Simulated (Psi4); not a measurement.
# AgF (SMILES [F][Ag]): BHLYP/def2-TZVP (core potential)

Aim: the energy change on altering one bond length of AgF at BHLYP/def2-TZVP (core potential), from 2 runs. Input form: a QCSchema input.

The results are computed with Psi4 1.11.

## (1) Starting point

The species is AgF (2 atoms), meant as a singlet with charge 0. SMILES: `[F][Ag]`. The shape is that of a PBE0-D4/def2-TZVP optimisation.

Bond lengths: F1–Ag2 1.986 Å.

## (2) Energy and gradient at BHLYP/def2-TZVP (core potential)

Contents of input.json:

```json
{
  "schema_name": "qcschema_input",
  "schema_version": 1,
  "molecule": {
    "schema_name": "qcschema_molecule",
    "schema_version": 2,
    "symbols": ["F", "Ag"],
    "geometry": [1.62516447, -0.63173544, 0.80426744, -1.56941755, 0.51797393, -0.79651956],
    "molecular_charge": 0,
    "molecular_multiplicity": 1,
    "fix_symmetry": "c1",
    "fix_com": true,
    "fix_orientation": true
  },
  "driver": "gradient",
  "model": {
    "method": "bhhlyp",
    "basis": "def2-TZVP"
  },
  "keywords": {
    "reference": "rks",
    "puream": true,
    "e_convergence": 1e-09,
    "d_convergence": 1e-08,
    "scf_type": "pk",
    "dft_radial_points": 99,
    "dft_spherical_points": 590,
    "scf_properties": ["DIPOLE", "MAYER_INDICES", "MULLIKEN_CHARGES"]
  }
}
```

On the command line:

```sh
$ psi4 --qcschema input.json -n 1 --memory 1600MB
```

stdout:

```text
[...]
    !!!  WARNING: ECP capability is in beta. Please check occupations closely.  !!!
[...]
  Running in c1 symmetry.
[...]
  Nuclear repulsion =   45.555955623270691
[...]
  Multiplicity = 1
[...]
  Nalpha       = 14
  Nbeta        = 14
[...]
    Number of basis functions: 71
[...]
   @RKS iter   1:  -246.58227320754867   -4.92986e-01   8.67446e-03 DIIS/ADIIS
[...]
   @RKS iter  12:  -246.72750206626102   -3.95062e-12   3.15463e-09 DIIS
[...]
    Orbital Energies [Eh]
    ---------------------
    Doubly Occupied:
       1A    -25.156026     2A     -4.000258     3A     -2.541128
       4A     -2.541064     5A     -2.541064     6A     -1.165552
       7A     -0.473104     8A     -0.453238     9A     -0.453238
      10A     -0.438979    11A     -0.438979    12A     -0.357964
      13A     -0.357964    14A     -0.344057
[...]
  @RKS Final Energy:  -246.72750206626102
   => Energetics <=
    Nuclear Repulsion Energy =             45.5559556232706910
    One-Electron Energy =                -492.8832397199794286
    Two-Electron Energy =                 213.4615666600113570
    DFT Exchange-Correlation Energy =     -12.8617846295636156
    Empirical Dispersion Energy =           0.0000000000000000
    VV10 Nonlocal Energy =                  0.0000000000000000
    Total Energy =                       -246.7275020662610245
[...]
 Multipole Moments:
 ------------------------------------------------------------------------------------
     Multipole            Electronic (a.u.)      Nuclear  (a.u.)        Total (a.u.)
 ------------------------------------------------------------------------------------
 L = 1.  Multiply by 2.5417464519 to convert [e a0] to [Debye]
 Dipole X            :         13.0643807          -15.1924532           -2.1280725
 Dipole Y            :         -3.3900062            4.1558857            0.7658795
 Dipole Z            :          6.8290995           -7.8954647           -1.0663652
 Magnitude           :                                                    2.5004797
[...]
  Mulliken Charges: (a.u.)
   Center  Symbol    Alpha    Beta     Spin     Total
       1     F     4.83725  4.83725  0.00000 -0.67450
       2    AG     9.16275  9.16275  0.00000  0.67450
   Total alpha = 14.00000, Total beta = 14.00000, Total charge = -0.00000
  Mayer Bond Indices:
[...]
  -Total Gradient:
     Atom            X                  Y                   Z
    ------   -----------------  -----------------  -----------------
       1       -0.002171800849     0.000781616272    -0.001088275732
       2        0.002167633463    -0.000780116457     0.001086187478
[...]
```

The result, in JSON:

```text
{
 "driver": "gradient",
 "model": {
  "method": "bhhlyp",
  "basis": "def2-TZVP"
 },
 "success": true,
 "return_result": [-0.00217180084859803, 0.0007816162718328728, -0.0010882757315844836, 0.0021676334634133446, -0.0007801164570616533, 0.0010861874784818693],
 "properties": {
  "calcinfo_nbasis": 71,
  "calcinfo_nmo": 71,
  "calcinfo_nalpha": 14,
  "calcinfo_nbeta": 14,
  "calcinfo_natom": 2,
  "nuclear_repulsion_energy": 45.55595562327069,
  "return_energy": -246.72750206626102,
  "return_gradient": [-0.00217180084859803, 0.0007816162718328728, -0.0010882757315844836, 0.0021676334634133446, -0.0007801164570616533, 0.0010861874784818693],
  "scf_one_electron_energy": -492.88323971997943,
  "scf_two_electron_energy": 213.46156666001136,
  "scf_xc_energy": -12.861784629563616,
  "scf_dipole_moment": [-2.128072490902781, 0.765879527318257, -1.0663651520325237],
  "scf_total_energy": -246.72750206626102,
  "scf_total_gradient": [-0.00217180084859803, 0.0007816162718328728, -0.0010882757315844836, 0.0021676334634133446, -0.0007801164570616533, 0.0010861874784818693],
  "scf_iterations": 12
 }
}
```

Wall time 9 s (1 thread of AMD EPYC 7R43 (Zen 3), shared host); peak memory 0.44 GiB.

## (3) The distorted shape: a single-point energy at BHLYP/def2-TZVP (core potential)

Contents of input.json:

```json
{
 "schema_name": "qcschema_input",
 "schema_version": 1,
 "molecule": {
  "schema_name": "qcschema_molecule",
  "schema_version": 2,
  "symbols": ["F", "Ag"],
  "geometry": [2.10437823, -0.8042013, 1.04439872, -1.56941755, 0.51797393, -0.79651956],
  "molecular_charge": 0,
  "molecular_multiplicity": 1,
  "fix_symmetry": "c1"
 },
 "driver": "energy",
 "model": {
  "method": "bhhlyp",
  "basis": "def2-TZVP"
 },
 "keywords": {
  "puream": true,
  "e_convergence": 1e-09,
  "d_convergence": 1e-08,
  "scf_type": "pk",
  "dft_radial_points": 99,
  "dft_spherical_points": 590,
  "scf_properties": ["LOWDIN_CHARGES", "DIPOLE", "MULLIKEN_CHARGES"]
 }
}
```

On the command line:

```sh
$ psi4 --qcschema input.json -n 1 --memory 1600MB
```

stdout:

```text
[...]
    !!!  WARNING: ECP capability is in beta. Please check occupations closely.  !!!
[...]
  Running in c1 symmetry.
[...]
  Nuclear repulsion =   39.613589470313300
[...]
  Multiplicity = 1
[...]
  Nalpha       = 14
  Nbeta        = 14
[...]
    Number of basis functions: 71
[...]
   @RKS iter   1:  -246.55970777587279   -5.51810e-01   8.73380e-03 DIIS/ADIIS
[...]
   @RKS iter  13:  -246.71253770857666   -2.33058e-12   3.21819e-09 DIIS
[...]
    Orbital Energies [Eh]
    ---------------------
    Doubly Occupied:
       1A    -25.129554     2A     -4.015632     3A     -2.557928
       4A     -2.557928     5A     -2.554879     6A     -1.125931
       7A     -0.460258     8A     -0.456623     9A     -0.456623
      10A     -0.455905    11A     -0.455905    12A     -0.338255
      13A     -0.338255    14A     -0.335951
[...]
  @RKS Final Energy:  -246.71253770857666
   => Energetics <=
    Nuclear Repulsion Energy =             39.6135894703133005
    One-Electron Energy =                -481.0255641745146136
    Two-Electron Energy =                 207.5456677522623750
    DFT Exchange-Correlation Energy =     -12.8462307566377092
    Empirical Dispersion Energy =           0.0000000000000000
    VV10 Nonlocal Energy =                  0.0000000000000000
    Total Energy =                       -246.7125377085766615
[...]
 Multipole Moments:
 ------------------------------------------------------------------------------------
     Multipole            Electronic (a.u.)      Nuclear  (a.u.)        Total (a.u.)
 ------------------------------------------------------------------------------------
 L = 1.  Multiply by 2.5417464519 to convert [e a0] to [Debye]
 Dipole X            :         -0.0000000           -0.0000000           -0.0000000
 Dipole Y            :          0.0000000            0.0000000            0.0000000
 Dipole Z            :        -23.6382953           20.6117982           -3.0264971
 Magnitude           :                                                    3.0264971
[...]
  Mulliken Charges: (a.u.)
   Center  Symbol    Alpha    Beta     Spin     Total
       1     F     4.83693  4.83693  0.00000 -0.67386
       2    AG     9.16307  9.16307  0.00000  0.67386
   Total alpha = 14.00000, Total beta = 14.00000, Total charge = -0.00000
  Lowdin Charges: (a.u.)
   Center  Symbol    Alpha    Beta     Spin     Total
       1     F     4.79369  4.79369  0.00000 -0.58738
       2    AG     9.20631  9.20631  0.00000  0.58738
  Total alpha = 14.00000, Total beta = 14.00000, Total charge = -0.00000
[...]
```

The result, in JSON:

```text
{
 "driver": "energy",
 "model": {
  "method": "bhhlyp",
  "basis": "def2-TZVP"
 },
 "success": true,
 "return_result": -246.71253770857666,
 "properties": {
  "calcinfo_nbasis": 71,
  "calcinfo_nmo": 71,
  "calcinfo_nalpha": 14,
  "calcinfo_nbeta": 14,
  "calcinfo_natom": 2,
  "nuclear_repulsion_energy": 39.6135894703133,
  "return_energy": -246.71253770857666,
  "scf_one_electron_energy": -481.0255641745146,
  "scf_two_electron_energy": 207.54566775226237,
  "scf_xc_energy": -12.84623075663771,
  "scf_dipole_moment": [-4.002266103894526e-09, 1.6816547260114663e-09, -3.0264970938427496],
  "scf_total_energy": -246.71253770857666,
  "scf_iterations": 13
 }
}
```

Run time: 8.4 s. Hardware: 1 thread of AMD EPYC 7R43 (Zen 3), shared host; peak memory 0.43 GiB.

## (4) Results

Level: BHLYP/def2-TZVP (core potential).

```
                                                          quantity          value
                                         first shape: total energy  -246.72750 Eh
                                        first shape: dipole moment         6.36 D
                                          first shape: HOMO energy       -9.36 eV
                                          first shape: LUMO energy       -2.54 eV
                                        first shape: HOMO–LUMO gap        6.82 eV
                             first shape: largest force on an atom     0.131 eV/Å
                                     distorted shape: total energy  -246.71254 Eh
                                    distorted shape: dipole moment         7.69 D
                                      distorted shape: HOMO energy       -9.14 eV
                                      distorted shape: LUMO energy       -3.01 eV
                                    distorted shape: HOMO–LUMO gap        6.14 eV
energy change with the F1–Ag2 bond stretched from 1.986 to 2.284 Å       0.407 eV
```

**Reading.** With the F1–Ag2 bond stretched from 1.986 to 2.284 Å the energy rises by 0.41 eV (9.4 kcal/mol). The first shape isn't relaxed at this level, so the change isn't measured from a minimum.
